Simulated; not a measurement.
This script for an atomisation energy of C₂H₃ClSi, SMILES C=C[Si]Cl with the Python package of the program (0.2.0) holds a mistake.

Script `tae_c2h3clsi.py`:
```python
"""Atomisation energy of C2H3ClSi at the given geometry."""

from collections import Counter

import dft

BASIS = "def2-TZVP"
XC = "pbe"


def energy_of(molecule, charge=0, unpaired=0):
    calc = molecule.basis(gaussian=BASIS).functional(XC)
    if charge:
        calc = calc.charge(charge)
    if unpaired:
        calc = calc.spin("collinear", total=unpaired)
    report = calc.run().report
    if report["published_state_doubts"]:
        print("  doubts:", report["published_state_doubts"])
    return report["free_energy_ev"]


def main() -> None:
    geometry_ang = [
        ("C", (-0.9596, 0.0212, -0.3902)),
        ("C", (0.0152, -0.661, 0.2115)),
        ("Si", (1.7895, -0.2104, -0.0359)),
        ("Cl", (2.1169, 1.7476, 0.6308)),
        ("H", (-0.7368, 0.8614, -1.041)),
        ("H", (-1.9955, -0.2606, -0.2324)),
        ("H", (-0.2295, -1.4982, 0.8571)),
    ]
    geometry = dft.Crystal.molecule()
    for symbol, xyz in geometry_ang:
        geometry = geometry.atom(symbol, xyz)

    # unpaired electrons of the ground-state atoms
    unpaired = {"C": 2, "Si": 2, "Cl": 1, "H": 1}
    counts = Counter(site.symbol for site in geometry.cartesian_sites)
    atom_energy = {s: energy_of(dft.Crystal.molecule().atom(s, (0, 0, 0)), 0, unpaired[s]) for s in counts}
    whole = energy_of(geometry, 0, 2)
    for s, e in atom_energy.items():
        print(f"{s:2s} x{counts[s]}  {e:14.5f} eV")
    print(f"C2H3ClSi: {whole:.5f} eV")
    split = sum(counts[s] * e for s, e in atom_energy.items()) - whole
    print(f"atomisation energy (no zero-point term): {split:.3f} eV, {split / sum(counts.values()):.3f} eV an atom")


if __name__ == "__main__":
    main()
```

```console
$ python tae_c2h3clsi.py
Traceback (most recent call last):
  File "tae_c2h3clsi.py", line 50, in <module>
    main()
    ~~~~^^
  File "tae_c2h3clsi.py", line 40, in main
    atom_energy = {s: energy_of(dft.Crystal.molecule().atom(s, (0, 0, 0)), 0, unpaired[s]) for s in counts}
                      ~~~~~~~~~^^^^^^^^^^^^^^^^^^^^^^^^^^^^^^^^^^^^^^^^^^^^^^^^^^^^^^^^^^^^^^
  File "tae_c2h3clsi.py", line 12, in energy_of
    calc = molecule.basis(gaussian=BASIS).functional(XC)
           ^^^^^^^^^^^^^^
AttributeError: 'Crystal' object has no attribute 'basis'
```

Find the fault and give the corrected script.

The fault: settings are called on the crystal, without .calculation(). Mended:

```diff
--- before
+++ after
@@ -11,3 +11,3 @@
 def energy_of(molecule, charge=0, unpaired=0):
-    calc = molecule.basis(gaussian=BASIS).functional(XC)
+    calc = molecule.calculation().basis(gaussian=BASIS).functional(XC)
     if charge:
```

The mended script runs so:

```console
$ python tae_c2h3clsi.py
C  x2     -1028.48074 eV
Si x1     -7870.15470 eV
Cl x1    -12516.10556 eV
H  x3       -13.59523 eV
C2H3ClSi: -22510.39602 eV
atomisation energy (no zero-point term): 26.389 eV, 3.770 eV an atom
```

Caveats:
- Total energies depend on the basis set; only differences at equal settings carry meaning.
- The geometry is a force-field or estimated start, not a minimum of this method, and the basis set is short of its limit. All parts are taken at fixed geometry, without zero-point energy.
- The run takes the species as open-shell (spin multiplicity 3), which needn't be its ground state.
- This functional overbinds, so such energies come out a few per cent too high (LDA far more).
- The whole script took 9.8 s on 1 thread of Arm Neoverse V2, on a shared host, peak memory 0.26 GiB.
